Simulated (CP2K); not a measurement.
**Si2H3SCl3 (SMILES Cl[SiH2]S[SiH](Cl)Cl): AM1**

What is the vertical electron affinity of Si2H3SCl3 at AM1? 

The results are computed with CP2K 2026.2.

2 further runs of the same task are left out: 1 that didn't finish, 1 set aside as unsound or not needed.

### 1 The structure to begin with

Si2H3SCl3: 9 atoms, total charge 0, spin state singlet. As SMILES, `Cl[SiH2]S[SiH](Cl)Cl`. The shape comes from a force field and isn't a relaxed structure. This is one conformer, not always the lowest.

Bond lengths: Cl1–Si2 1.980 Å, Si2–S3 2.094 Å, S3–Si4 2.148 Å, Si4–Cl5 2.061 Å, Si4–Cl6 1.968 Å, Si2–H7 1.477 Å, Si2–H8 1.447 Å, Si4–H9 1.467 Å. Some angles: Cl1–Si2–S3 108.2°, Si2–S3–Si4 95.0°, S3–Si4–Cl5 109.3°, S3–Si4–Cl6 112.1°, Cl5–Si4–Cl6 107.5°, Cl1–Si2–H7 108.9°, Cl1–Si2–H8 109.0°, S3–Si2–H7 108.6°, S3–Si2–H8 109.7°, S3–Si4–H9 109.8°.

### 2 Energy and forces at AM1

Contents of run.inp:

```
&force_eval
    method QS
    &dft
        &qs
            method AM1
            eps_default 1.0E-10
            &se
                &coulomb
                    cutoff [angstrom] 50
                    rc_range [angstrom] 0
                &end coulomb
                &exchange
                    cutoff [angstrom] 50
                    rc_range [angstrom] 0
                &end exchange
            &end se
        &end qs
        &poisson
            periodic NONE
            poisson_solver ANALYTIC
        &end poisson
        ! self-consistent field
        &scf
            scf_guess ATOMIC
            eps_scf 1.0E-06
            max_scf 50
            &ot
                minimizer DIIS
                preconditioner FULL_ALL
            &end ot
            &outer_scf
                eps_scf 1.0E-06
                max_scf 10
            &end outer_scf
        &end scf
        ! extra output
        &print
            &moments
                periodic F
                reference COM
                max_moment 1
            &end moments
            &mo_cubes
                nlumo 3
                nhomo -1
                write_cube F
            &end mo_cubes
            &hirshfeld OFF
            &end hirshfeld
        &end print
    &end dft
    ! structure
    &subsys
        ! vacuum box
        &cell
            abc 17.8 16.3 15.2
            periodic NONE
        &end cell
        &coord
            SCALED T
            Cl   0.33572191   0.63258589   0.49241776
            Si   0.39891292   0.53283129   0.48600329
            S    0.50769944   0.56393558   0.52644408
            Si   0.55373876   0.44376380   0.50501645
            Cl   0.52149157   0.36741411   0.60628618
            Cl   0.66427809   0.44483742   0.50205592
            H    0.40204775   0.50462883   0.39371382
            H    0.36823876   0.47113804   0.54429276
            H    0.52215449   0.40845092   0.42431250
        &end coord
    &end subsys
    &print
        &forces ON
        &end forces
    &end print
&end force_eval

&global
    project_name run
    run_type ENERGY_FORCE
    print_level MEDIUM
&end global
```

Started as:

```console
OMP_NUM_THREADS=1 cp2k.psmp -i run.inp > run.out 2>&1
```

The program printed:

```text
CP2K| version string:                                       CP2K version 2026.2
[...]
 GLOBAL| Method name                                                        CP2K
[...]
 GLOBAL| Run type                                                   ENERGY_FORCE
[...]
                             - Atoms:                                          9
[...]
                             - Spherical basis functions:                     27
[...]
 Number of electrons:                                                         38
[...]
     1 OT DIIS     0.15E+00    0.0     0.28106788       -51.9405840178 -5.19E+01
[...]
     6 OT DIIS     0.15E+00    0.0     0.00000061       -56.1672307981 -6.33E-10
  *** SCF run converged in     6 steps ***
  Core-core repulsion energy [eV]:                           2559.79430645332377
  Core Hamiltonian energy [eV]:                             -2490.47793297379440
  Two-electron integral energy [eV]:                        -3195.40890177199617
  Electronic energy [eV]:                                   -4088.18238385979203
  Total energy [eV]:                                        -1528.38807740646848
  Atomic reference energy [eV]:                              1523.34954205269401
  Heat of formation [kcal/mol]:                              -116.19139473425003
[...]
 SE_DIPOLE| Moment [Debye]          0.97798493       1.92414767       2.03221836
 SE_DIPOLE| Derivative [a.u.]       0.00000000       0.00000000       0.00000000
 *** WARNING in qs_scf_post_se.F:140 :: Printing of MO cube files not ***
 *** implemented for Semi-Empirical method.                           ***
 ENERGY| Total FORCE_EVAL ( QS ) energy [hartree]            -56.167230798125836
 FORCES| Atomic forces [hartree/bohr]
 FORCES|   Atom     x               y               z               |f|
 FORCES|      1 -1.42232197E-02  1.78580676E-02  4.83521133E-04   2.28351559E-02
 FORCES|      2 -3.52322987E-02 -9.93202911E-03 -2.00300858E-02   4.17272622E-02
 FORCES|      3  3.00438357E-02  3.35449974E-02  1.52283082E-02   4.75373567E-02
 FORCES|      4  3.87594234E-03 -3.23816857E-02 -5.05347827E-04   3.26167422E-02
 FORCES|      5 -1.89624760E-03 -2.16439395E-03  1.69879958E-03   3.34159784E-03
 FORCES|      6  2.09581571E-02  1.46164253E-03 -2.25492289E-03   2.11297284E-02
 FORCES|      7 -5.18603296E-04 -2.76407014E-03  4.14871168E-03   5.01206960E-03
 FORCES|      8 -1.96183546E-03 -7.49698615E-03  1.35833100E-03   7.86757033E-03
 FORCES|      9 -1.04573033E-03  1.87445760E-03 -1.27315082E-04   2.15019821E-03
 FORCES| Sum     1.04083409E-15 -7.49400542E-16  6.93889390E-16
 FORCES| Total atomic force                                       1.45822469E-15
[...]
```

It took 0.74 s on 1 thread of Arm Neoverse V1, shared host.

### 3 The doublet anion

Contents of qs.inp:

```
&GLOBAL
   PROJECT_NAME qs
   RUN_TYPE ENERGY_FORCE
   PRINT_LEVEL MEDIUM
&END GLOBAL

&FORCE_EVAL
   METHOD QUICKSTEP
   &DFT
      CHARGE -1
      MULTIPLICITY 2
      LSD T
      &QS
         METHOD AM1
         EPS_DEFAULT 1.0E-10
         &SE
            &COULOMB
               CUTOFF [angstrom] 50
               RC_RANGE [angstrom] 0
            &END COULOMB
            &EXCHANGE
               CUTOFF [angstrom] 50
               RC_RANGE [angstrom] 0
            &END EXCHANGE
         &END SE
      &END QS
      &POISSON
         PERIODIC NONE
         POISSON_SOLVER ANALYTIC
      &END POISSON
      # self-consistent field
      &SCF
         SCF_GUESS ATOMIC
         EPS_SCF 1.0E-06
         MAX_SCF 100
         ADDED_MOS 2
         &DIAGONALIZATION
            ALGORITHM STANDARD
         &END DIAGONALIZATION
         &MIXING
            METHOD DIRECT_P_MIXING
            ALPHA 0.4
         &END MIXING
      &END SCF
      # extra output
      &PRINT
         &MOMENTS
            PERIODIC F
            REFERENCE COM
            MAX_MOMENT 1
         &END MOMENTS
         &MO ON
            ENERGIES T
            OCCUPATION_NUMBERS T
            NDIGITS 6
            &EACH
               QS_SCF 0
            &END EACH
            ADD_LAST NUMERIC
         &END MO
         &HIRSHFELD OFF
         &END HIRSHFELD
      &END PRINT
   &END DFT
   # atoms, cell and kinds
   &SUBSYS
      &CELL
         ABC 17.8 16.3 15.2
         PERIODIC NONE
      &END CELL
      &COORD
         SCALED T
         Cl   0.33572191   0.63258589   0.49241776
         Si   0.39891292   0.53283129   0.48600329
         S    0.50769944   0.56393558   0.52644408
         Si   0.55373876   0.44376380   0.50501645
         Cl   0.52149157   0.36741411   0.60628618
         Cl   0.66427809   0.44483742   0.50205592
         H    0.40204775   0.50462883   0.39371382
         H    0.36823876   0.47113804   0.54429276
         H    0.52215449   0.40845092   0.42431250
      &END COORD
   &END SUBSYS
   # extra output
   &PRINT
      &FORCES ON
      &END FORCES
   &END PRINT
&END FORCE_EVAL
```

Started as:

```console
OMP_NUM_THREADS=1 cp2k.psmp -i qs.inp > qs.out 2>&1
```

The program printed:

```text
CP2K| version string:                                       CP2K version 2026.2
[...]
 GLOBAL| Method name                                                        CP2K
[...]
 GLOBAL| Run type                                                   ENERGY_FORCE
[...]
                             - Atoms:                                          9
[...]
                             - Spherical basis functions:                     27
[...]
 Number of electrons:                                                         20
[...]
     1 P_Mix/Diag. 0.40E+00    0.0     0.39602635       -52.3946971757 -5.24E+01
[...]
    32 DIIS/Diag.  0.18E-06    0.0     0.00000058       -56.2762265479 -2.81E-12
  *** SCF run converged in    32 steps ***
  Core-core repulsion energy [eV]:                           2559.79430645332377
  Core Hamiltonian energy [eV]:                             -2533.46744617106788
  Two-electron integral energy [eV]:                        -3115.36172575171486
  Electronic energy [eV]:                                   -4091.14830904692508
  Total energy [eV]:                                        -1531.35400259360154
  Atomic reference energy [eV]:                              1523.34954205269401
  Heat of formation [kcal/mol]:                              -184.58725979695740
[...]
 SE_DIPOLE| Moment [Debye]          1.19997869       2.10520333       1.38487362
 SE_DIPOLE| Derivative [a.u.]       0.00000000       0.00000000       0.00000000
 ENERGY| Total FORCE_EVAL ( QS ) energy [hartree]            -56.276226547905992
 FORCES| Atomic forces [hartree/bohr]
 FORCES|   Atom     x               y               z               |f|
 FORCES|      1 -2.49251023E-02  2.61757871E-02 -3.57348648E-04   3.61463727E-02
 FORCES|      2  3.76287002E-03 -1.45561558E-02 -1.14028260E-02   1.88696927E-02
 FORCES|      3  1.78552413E-02  1.49731749E-02  7.46290624E-03   2.44683588E-02
 FORCES|      4 -1.78499346E-02 -5.49192294E-04 -4.28328870E-03   1.83648670E-02
 FORCES|      5 -2.28819998E-03 -1.14959086E-02  8.81154802E-03   1.46640769E-02
 FORCES|      6  3.27020919E-02 -2.18845112E-03 -2.55895497E-03   3.28749811E-02
 FORCES|      7 -4.28371799E-03 -2.31252927E-03  2.86446218E-03   5.64828956E-03
 FORCES|      8 -5.79482363E-03 -7.07580061E-03  6.87361720E-04   9.17166295E-03
 FORCES|      9  8.21575278E-04 -2.97092435E-03 -1.22385986E-03   3.31650575E-03
 FORCES| Sum     6.93889390E-17 -9.15933995E-16  4.99600361E-16
 FORCES| Total atomic force                                       1.04563398E-15
[...]
```

Run time: 0.36 s. Hardware: 1 thread of Arm Neoverse V1, shared host.

### 4 What came out

At AM1:

| quantity | value |
| --- | --- |
| singlet Si2H3SCl3: total energy | -56.16723 Eh |
| singlet Si2H3SCl3: dipole moment | 2.96 D |
| singlet Si2H3SCl3: heat of formation at this unrelaxed shape | -116.2 kcal/mol |
| singlet Si2H3SCl3: largest force on an atom | 2.444 eV/Å |
| doublet anion: total energy | -56.27623 Eh |
| doublet anion: HOMO energy (highest over α and β) | -3.36 eV |
| doublet anion: LUMO energy (lowest over α and β) | 3.07 eV |
| doublet anion: heat of formation at this unrelaxed shape | -184.6 kcal/mol |
| doublet anion: largest force on an atom | 1.859 eV/Å |
| vertical electron affinity (to the doublet anion) | 2.966 eV |

**Reading.** At fixed nuclei the extra electron is bound by 2.97 eV (68 kcal/mol). The largest force (singlet Si2H3SCl3) is 2.44 eV/Å: the shape isn't a stationary point for this species at this level. A minimal valence basis can't be trusted even for the sign of an electron affinity.
